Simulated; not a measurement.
**Ge2H6O2: ladder of methods at one geometry, by script**

How do the methods compare on Ge2H6O2, in result and in cost? A script is to give a ladder of methods at one geometry; the system is Ge2H6O2.

All numbers are computed with an electronic-structure code, driven from Python. The levels of theory stand in the script.

## Step 1: Starting point

Bond lengths: O1–Ge2 1.723 Å, Ge2–O3 1.784 Å, Ge2–Ge4 2.372 Å, O1–H5 1.008 Å, Ge2–H6 1.561 Å, O3–H7 0.951 Å, Ge4–H8 1.565 Å, Ge4–H9 1.627 Å, Ge4–H10 1.495 Å. Angles: O1–Ge2–O3 108.7°, O1–Ge2–Ge4 110.7°, O1–Ge2–H6 109.5°, O3–Ge2–Ge4 108.7°, O3–Ge2–H6 109.9°, Ge4–Ge2–H6 109.1°, Ge2–O1–H5 108.4°, Ge2–O3–H7 107.0°, Ge2–Ge4–H8 108.1°, Ge2–Ge4–H9 108.0°, Ge2–Ge4–H10 113.0°, H8–Ge4–H9 107.9°, H8–Ge4–H10 110.7°, H9–Ge4–H10 109.0°.

No structure file is read: the coordinates are typed or built in the script.

## Step 2: The script

Input file run_methods.py:

```python
# -*- coding: utf-8 -*-
import warnings

import dft as az

BASIS = "def2-SVP"

warnings.simplefilter("ignore", az.DeckWarning)

ge2h6o2 = (
    az.Crystal.molecule()
    .atom("O", (-1.2984, 1.6018, -0.2827))
    .atom("Ge", (0.254, 0.9303, 0.0462))
    .atom("O", (1.2254, 0.9738, -1.4494))
    .atom("Ge", (0.0603, -1.3227, 0.7634))
    .atom("H", (-1.747, 1.0362, -0.9866))
    .atom("H", (0.9577, 1.764, 1.1627))
    .atom("H", (0.8042, 0.3914, -2.0716))
    .atom("H", (-0.6757, -2.1286, -0.3587))
    .atom("H", (-0.8767, -1.3486, 2.0936))
    .atom("H", (1.3793, -1.9489, 1.0861))
)

model = ge2h6o2.calculation().basis(gaussian=BASIS)

methods = ["mp2", "ccsd", "ccsd_t"]
reports = [model.correlation(m).run(threads=1, backend="cpu").report for m in methods]
print(f"Hartree-Fock reference {reports[0]['reference_energy_ev'] / 27.211386246:.6f} Ha")
best = reports[-1]["free_energy_ev"] - reports[-1]["reference_energy_ev"]
for method, each in zip(methods, reports):
    gained = each["free_energy_ev"] - each["reference_energy_ev"]
    print(f"{method:8s} total {each['free_energy_ev'] / 27.211386246:.6f} Ha  correlation {gained:9.4f} eV  ({100 * gained / best:.1f} % of the last)")
```

## Step 3: What the engine is handed

The package turns the script's settings into the engine's input (first run):

```yaml
crystal:
  periodic: [false, false, false]
  atoms:
    - { symbol: O, position_ang: [-1.2984, 1.6018, -0.2827] }
    - { symbol: Ge, position_ang: [0.254, 0.9303, 0.0462] }
    - { symbol: O, position_ang: [1.2254, 0.9738, -1.4494] }
    - { symbol: Ge, position_ang: [0.0603, -1.3227, 0.7634] }
    - { symbol: H, position_ang: [-1.747, 1.0362, -0.9866] }
    - { symbol: H, position_ang: [0.9577, 1.764, 1.1627] }
    - { symbol: H, position_ang: [0.8042, 0.3914, -2.0716] }
    - { symbol: H, position_ang: [-0.6757, -2.1286, -0.3587] }
    - { symbol: H, position_ang: [-0.8767, -1.3486, 2.0936] }
    - { symbol: H, position_ang: [1.3793, -1.9489, 1.0861] }
basis:
  gaussian:
    orbitals: def2-SVP
correlation:
  method: mp2
```

## Step 4: Launch

On the command line:

```console
> python run_methods.py
```

What it wrote:

```text
Hartree-Fock reference -4303.332165 Ha
mp2      total -4304.179261 Ha  correlation  -23.0507 eV  (95.3 % of the last)
ccsd     total -4304.198351 Ha  correlation  -23.5701 eV  (97.5 % of the last)
ccsd_t   total -4304.220705 Ha  correlation  -24.1784 eV  (100.0 % of the last)
```

It took 2.2 min on 1 thread of Arm Neoverse N1, shared host; peak memory 0.74 GiB.

## Step 5: What changed from run to run

The engine's inputs for the other runs:

Run 2, against run 1:

```diff
@@ -18 +18 @@
-  method: mp2
+  method: ccsd
```

Run 3, against run 1:

```diff
@@ -18 +18 @@
-  method: mp2
+  method: ccsd_t
```

## Step 6: The engine's runs

One row for each of the 3 runs:

```
run  method   energy (eV)  iterations in all  CPU time (s)
  1     mp2  -117122.6843                 11           6.5
  2    ccsd  -117123.2038                 17            39
  3  ccsd_t  -117123.8121                 17            86
```

Correlation energies (total less mean field):

```
method  correlation (eV)  share of the last  miss against the last (eV)  CPU time (s)
   mp2           -23.051             95.3 %                      +1.128           6.5
  ccsd           -23.570             97.5 %                      +0.608            39
ccsd_t           -24.178            100.0 %                      +0.000            86
```

## Step 7: Outcome

| quantity | value |
| --- | --- |
| runs compared | 3 |
| correlation energy, last run | -24.178 eV |

What this shows: mp2 catches 95 % of the correlation energy of ccsd_t. In CPU time, run 3 (ccsd_t) cost about 13 times as much as run 1 (mp2). Notes:
- The geometry is a force-field or estimated start, not a minimum of this method, and the basis set is short of its limit. A lower total doesn't mark the better method: functionals have no common bound, and MP2 and coupled cluster aren't variational.
- Inner cores stay frozen; a filled d shell under the valence of the heavier atoms is correlated with it.
